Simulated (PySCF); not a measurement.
# ClH2NZn (SMILES [NH2][Zn][Cl]) at MP2/cc-pV(D+d)Z (max memory mb 1860)

Aim: the vertical singlet–triplet gap of ClH2NZn at MP2/cc-pV(D+d)Z (max memory mb 1860), from 2 runs. The job is set up through a Python script.

Program for the calculation: PySCF 2.14.0.

### Step 1. The structure to begin with

ClH2NZn: 5 atoms, total charge 0, spin state singlet. As SMILES, `[NH2][Zn][Cl]`. Geometry: relaxed at PBE0-D4/def2-TZVP.

Bond lengths: N1–Zn2 1.813 Å, Zn2–Cl3 2.093 Å, N1–H4 1.011 Å, N1–H5 1.011 Å. Angles: N1–Zn2–Cl3 175.4°, Zn2–N1–H4 115.8°, Zn2–N1–H5 115.8°, H4–N1–H5 107.8°.

### Step 2. A single-point energy at MP2/cc-pV(D+d)Z (max memory mb 1860)

Input file input.xyz:

```xyz
5

N     -0.451600     0.758700    -0.381600
Zn     0.607000    -0.573400     0.244100
Cl     1.962100    -2.022300     0.911400
H     -1.081100     0.504400    -1.130800
H     -0.986600     1.258800     0.315400
```

Input file run.py:

```python
from pyscf import gto, mp

mol = gto.M(
    atom='input.xyz',
    spin=0,
    charge=0,
    max_memory=1860,
    basis='cc-pv(d+d)z',
    verbose=3,
)

calc0 = mol.RHF()
calc0.conv_tol = 1e-10
calc0.kernel()
if not calc0.converged:
    calc0 = calc0.newton().run(calc0.mo_coeff, calc0.mo_occ)

pt = mp.MP2(calc0, frozen=11).run()
etot = pt.e_tot
print(f'total energy: {etot:.8f} hartree')
```

Started as:

```sh
$ OMP_NUM_THREADS=1 python run.py
```

Output:

```text
converged SCF energy = -2293.03200056087
E(RMP2) = -2293.98313805435  E_corr = -0.951137493488361
E(SCS-RMP2) = -2293.90166592886  E_corr = -0.869665367996418
total energy: -2293.98313805 hartree
```

It took 4.2 s on 1 thread of Arm Neoverse V1, shared host; peak memory 0.23 GiB.

### Step 3. The triplet

Input file calc.py:

```python
from pyscf import gto, scf, mp

molecule = gto.M(
    atom='''
N     -0.853400     1.433735    -0.721119
Zn     1.147064    -1.083569     0.461282
Cl     3.707832    -3.821593     1.722296
H     -2.042983     0.953178    -2.136902
H     -1.864404     2.378787     0.596020
''',
    basis='cc-pv(d+d)z',
    spin=2,
    max_memory=1860,
    unit='bohr',
    verbose=3,
    charge=0,
)

mf = scf.UHF(molecule)
mf.conv_tol = 1e-10
mf.kernel()
if not mf.converged:
    mf = mf.newton().run(mf.mo_coeff, mf.mo_occ)

pt = mp.MP2(mf, frozen=11).run()
e_tot = pt.e_tot
print(f'total energy: {e_tot:.8f} hartree')
```

Started as:

```sh
$ OMP_NUM_THREADS=1 python calc.py
```

Output:

```text
WARN: HOMO -0.0288798184838184 >= LUMO -0.292835170566166

converged SCF energy = -2292.89460871439  <S^2> = 2.011041  2S+1 = 3.0073516
E(UMP2) = -2293.80671853836  E_corr = -0.91210982397351
E(SCS-UMP2) = -2293.72555150109  E_corr = -0.830942786700016
total energy: -2293.80671854 hartree
```

Wall time 6.3 s (1 thread of Arm Neoverse V1, shared host); peak memory 0.24 GiB.

### Step 4. Results

At MP2/cc-pV(D+d)Z (max memory mb 1860), 11 core orbitals frozen:

```
                                                           quantity           value
                                              singlet: total energy  -2293.98314 Eh
                      singlet: dipole moment (Hartree–Fock density)          2.60 D
                       singlet: HOMO energy (Hartree–Fock orbitals)       -10.56 eV
                       singlet: LUMO energy (Hartree–Fock orbitals)         1.50 eV
                     singlet: HOMO–LUMO gap (Hartree–Fock orbitals)        12.06 eV
              singlet: correlation energy (11 core orbitals frozen)      -951.1 mEh
                                              triplet: total energy  -2293.80672 Eh
                      triplet: dipole moment (Hartree–Fock density)          6.47 D
triplet: HOMO energy (Hartree–Fock orbitals) (highest over α and β)        -4.69 eV
 triplet: LUMO energy (Hartree–Fock orbitals) (lowest over α and β)        -0.39 eV
              triplet: correlation energy (11 core orbitals frozen)      -912.1 mEh
                                                      triplet: ⟨S²⟩           2.011
                   vertical energy of the triplet above the singlet        4.801 eV
```

At this shape the triplet lies 4.80 eV (463 kJ/mol) above the singlet. Mulliken charges (singlet) of the mean-field density run from -0.56 on N1 to +0.73 on Zn2; they depend strongly on the basis. Mulliken charges (triplet) of the mean-field density run from -0.40 on Cl3 to +0.18 on H4; they depend strongly on the basis.
